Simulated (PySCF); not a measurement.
**NiH₂: singlet, from a linear start**

Aim: relax NiH₂ as a singlet from a hand-made linear geometry, check by its vibrations whether the end is a minimum, and collect its spectrum and constants.

Program: PySCF 2.14.0. Level of theory: PBE0, basis Ni def2-TZVP, H def2-TZVP, no relativity, density fitting. These are calculated values, not measurements.

### Step 1. The system as given

3 atoms, charge 0, spin multiplicity 1.

Bond lengths: Ni1–H2 1.420 Å, Ni1–H3 1.420 Å. Angles: H2–Ni1–H3 180.0°.

```xyz
3
charge 0 multiplicity 1
Ni    0.0000    0.0000    0.0000
H     0.0000    0.0000    1.4200
H     0.0000    0.0000   -1.4200
```

### Step 2. Relaxing the singlet from the linear start

One driver script runs all steps and calls PySCF; scf.py shows how it sets up the SCF of each step. The optimiser is the driver's own. Before each start the driver seeks the lowest SCF state from one or more starting densities and follows internal instabilities, so scf.py alone need not reach the same state.

The program finds D∞h symmetry in the start, which this walk keeps. Threshold on the gradient: 0.0003 Eh/bohr, with a further test on the energy change.

Input file scf.py:

```python
from pyscf import gto, scf, dft
mol = gto.M(atom='''
Ni     0.000000     0.000000     0.000000
H      0.000000     0.000000     1.420000
H      0.000000     0.000000    -1.420000''',
    basis={'Ni': 'def2-TZVP', 'H': 'def2-TZVP'},
    charge=0, spin=0)
mf = dft.RKS(mol, xc='PBE0')
mf.grids.atom_grid = (50, 194)
aux = {'Ni': 'def2-universal-JKFIT', 'H': 'def2-universal-JKFIT'}
mf = mf.density_fit(auxbasis=aux)
mf.kernel()
```

The optimiser's trace:

```tsv
step	energy (Eh)	change (kJ/mol)	largest symmetric gradient (Eh/bohr)
0	-1509.154657	0.00	0.03921
1	-1509.160689	-15.84	0.01597
2	-1509.162115	-19.58	0.00327
3	-1509.162185	-19.76	0.00035
4	-1509.162185	-19.77	0.00001
```

The walk ran for 1.6 s (4 threads, shared host).

Geometry (Å) and forces (eV/Å) at some steps:

```
step 0
Ni   0.000   0.000   0.000   0.000   0.000   0.000
H    0.000   0.000   1.420   0.000   0.000   2.016
H    0.000   0.000  -1.420   0.000   0.000  -2.016
step 1
Ni   0.000   0.000   0.000   0.000   0.000   0.000
H    0.000   0.000   1.479   0.000   0.000   0.821
H    0.000   0.000  -1.479   0.000   0.000  -0.821
step 2
Ni   0.000   0.000   0.000   0.000   0.000   0.000
H    0.000   0.000   1.519   0.000   0.000   0.168
H    0.000   0.000  -1.519   0.000   0.000  -0.168
step 3
Ni   0.000   0.000   0.000   0.000   0.000   0.000
H    0.000   0.000   1.529   0.000   0.000   0.018
H    0.000   0.000  -1.529   0.000   0.000  -0.018
step 4
Ni   0.000   0.000   0.000   0.000   0.000   0.000
H    0.000   0.000   1.530   0.000   0.000   0.001
H    0.000   0.000  -1.530   0.000   0.000  -0.001
```

It settles in D∞h symmetry, 19.8 kJ/mol below the start, after 4 steps: Ni–H 1.530 Å (×2); H–Ni–H 180.0°.

### Step 3. Hessian and properties

The point is checked on the finer grid, and tightened if its gradient asks for it. The Hessian and the dipole derivatives come from central differences of analytic gradients, with steps of 0.01 bohr.

Changes to scf.py since step 2:

```diff
@@ -3,3 +3,3 @@
-Ni     0.000000     0.000000     0.000000
-H      0.000000     0.000000     1.420000
-H      0.000000     0.000000    -1.420000''',
+Ni    -0.000000     0.000000     0.000000
+H     -0.000000     0.000000     1.530422
+H      0.000000     0.000000    -1.530422''',
@@ -9 +9 @@
-mf.grids.atom_grid = (50, 194)
+mf.grids.atom_grid = (75, 302)
```

This SCF starts from the last density.

Log of the central SCF (cycles and frontier levels):

```text
init E= -1509.16208942432
  HOMO = -0.262230884587826  LUMO = -0.163359922748218  gap/eV = 2.69042
cycle= 1 E= -1509.16208942428  delta_E= 4.55e-11  |g|= 2.42e-05  |ddm|= 8.06e-06
  HOMO = -0.262231636464914  LUMO = -0.163365422448845  gap/eV = 2.69029
cycle= 2 E= -1509.16208942371  delta_E= 5.71e-10  |g|= 8.29e-05  |ddm|= 2.75e-05
  HOMO = -0.26223105771026  LUMO = -0.163361172860726  gap/eV = 2.69039
cycle= 3 E= -1509.16208942433  delta_E= -6.26e-10  |g|= 1.03e-08  |ddm|= 2.13e-05
  HOMO = -0.262231057562245  LUMO = -0.16336117143036  gap/eV = 2.69039
cycle= 4 E= -1509.16208942433  delta_E= 2.5e-12  |g|= 7e-09  |ddm|= 8.03e-09
  HOMO = -0.26223105766659  LUMO = -0.163361171031173  gap/eV = 2.69039
Extra cycle  E= -1509.16208942433  delta_E= 1.36e-12  |g|= 3.9e-09  |ddm|= 1.16e-08
converged SCF energy = -1509.16208942433
```

The whole step took 2.7 s.

Geometry: D∞h; Ni–H 1.530 Å (×2); H–Ni–H 180.0°.

Modes, for the most abundant isotopes:

| symmetry | ω (cm⁻¹) | IR (km/mol) | type |
| --- | --- | --- | --- |
| πu | 917 | 150 | bend |
| σu+ | 1698 | 2415 | stretch |
| σg+ | 1956 | 0.0 | stretch |

No imaginary mode, so this is a minimum.

Properties at this point:

* Dipole moment: 0.00 D
* Highest occupied level: -7.14 eV
* Lowest empty level: -4.45 eV
* Rotational constants: 3.571 cm⁻¹
* Zero-point energy: 32.8 kJ/mol
* Principal polarisabilities: 15.7, 15.7, 69.2 bohr³
* Principal traceless quadrupole moments about the centre of mass: -8.38, 4.19, 4.19 D Å
* Entropy at 298.15 K and 1 bar: 197.3 J/(mol K)
* Heat capacity Cp at 298.15 K: 33.3 J/(mol K)
* Enthalpy at 298.15 K above 0 K: 8.95 kJ/mol
* Rotational symmetry number: 2

Populations by atom (charges in e):

| atom | Mulliken | Löwdin | polar tensor | Mayer order to Ni1 |
| --- | --- | --- | --- | --- |
| Ni1 | 0.34 | 0.35 | 0.99 | – |
| H2,3 | -0.17 | -0.18 | -0.50 | 0.82 |

Mulliken populations on Ni1: s 6.47, p 12.43, d 8.76, f 0.00.

### Step 4. Would spin polarisation lower it?

At the lowest minimum the closed shell is tested against spin polarisation, on the (50, 194) grid. It is unstable: an open-shell solution lies lower. That solution was not followed to a minimum here.

### Step 5. Outcome

```
                            quantity                                                            value
                             minimum  singlet, D∞h (closed shell, unstable towards spin polarisation)
                            geometry                                 Ni–H 1.530 Å (×2); H–Ni–H 180.0°
                  wavenumbers (cm⁻¹)                                 917 (πu), 1698 (σu+), 1956 (σg+)
                       dipole moment                                                           0.00 D
highest occupied, lowest empty level                                                  -7.14, -4.45 eV
          polar-tensor charge of Ni1                                                          +0.99 e
                   zero-point energy                                                      32.8 kJ/mol
```

**Reading.** The molecule stays D∞h, as typed, and the end point is a minimum. In the infrared the band at 1698 cm⁻¹ (σu+, stretch) leads. Ni1 has a polar-tensor charge of +1.0 e (a dipole derivative, not a static charge), yet symmetry cancels the bond dipoles. Other starts or spin states, not run here, may lie lower. Spin polarisation would lower this closed shell, so its numbers describe a constrained state.

The search up to here took 7.1 s.
